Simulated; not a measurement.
# Nb3Te: the cost of one run

Program: an electronic-structure code. Level of theory: DFT PBE, scalar-relativistic, plane waves, PAW. These are calculated values, not measurements.

### Step 1. The system as given

It takes space group R-3m (No. 166, trigonal). Conventional cell: a = 4.190 Å, b = 4.190 Å, c = 15.772 Å, α = 90.00°, β = 90.00°, γ = 120.00°. Nb (site symmetry 3m) has 6 Nb at 2.56 to 2.93 Å and 4 Te at 3.02 to 3.45 Å as nearest neighbours. Nb (site symmetry -3m) is surrounded by 6 Nb at 2.56 Å. Te (site symmetry -3m) has 14 Nb at 3.02 to 3.57 Å as nearest neighbours.

Coordinates:

```
CELL_PARAMETERS angstrom
2.09513 1.20962 5.25738
-2.09513 1.20962 5.25738
0.00000 -2.41925 5.25738
ATOMIC_POSITIONS crystal
Nb 0.71897 0.71897 0.71897
Nb 0.28103 0.28103 0.28103
Nb 0.00000 0.00000 0.00000
Te 0.50000 0.50000 0.50000
```

Recipe of the guess: random cell by space group and Wyckoff sites (R-3m, No. 166). The dimensions are guesses.

### Step 2. A first look at the guess

input.yaml reads:

```yaml
crystal:
  lattice:
    - [2.09512786, 1.20962263, 5.25738179]
    - [-2.09512786, 1.20962263, 5.25738179]
    - [0.0, -2.41924527, 5.25738179]
  atoms:
    - { symbol: Nb, position: [0.71896623, 0.71896623, 0.71896623] }
    - { symbol: Nb, position: [0.28103377, 0.28103377, 0.28103377] }
    - { symbol: Nb, position: [0.0, 0.0, 0.0] }
    - { symbol: Te, position: [0.5, 0.5, 0.5] }
basis:
  ecutwfc: 420
kpoints:
  mp_grid: { grid: [6, 6, 6] }
hamiltonian:
  xc: pbe
scf:
  occupations: { method: gaussian, width: 0.1 }
  lower_state_search: "off"
output:
  forces: true
  stress: true
  eigenvalues: true
```

On the command line:

```bash
$ dft run input.yaml --threads 1 --pin off --max-ram 2560MiB --backend cpu --events-out ev --progress --plain --runs-dir out
```

**Question.** How long does this run take on 1 thread of AMD EPYC 9R45 (Zen 5), shared host, and how much memory does it need?

About 2.4 s, with a peak of 0.45 GiB.
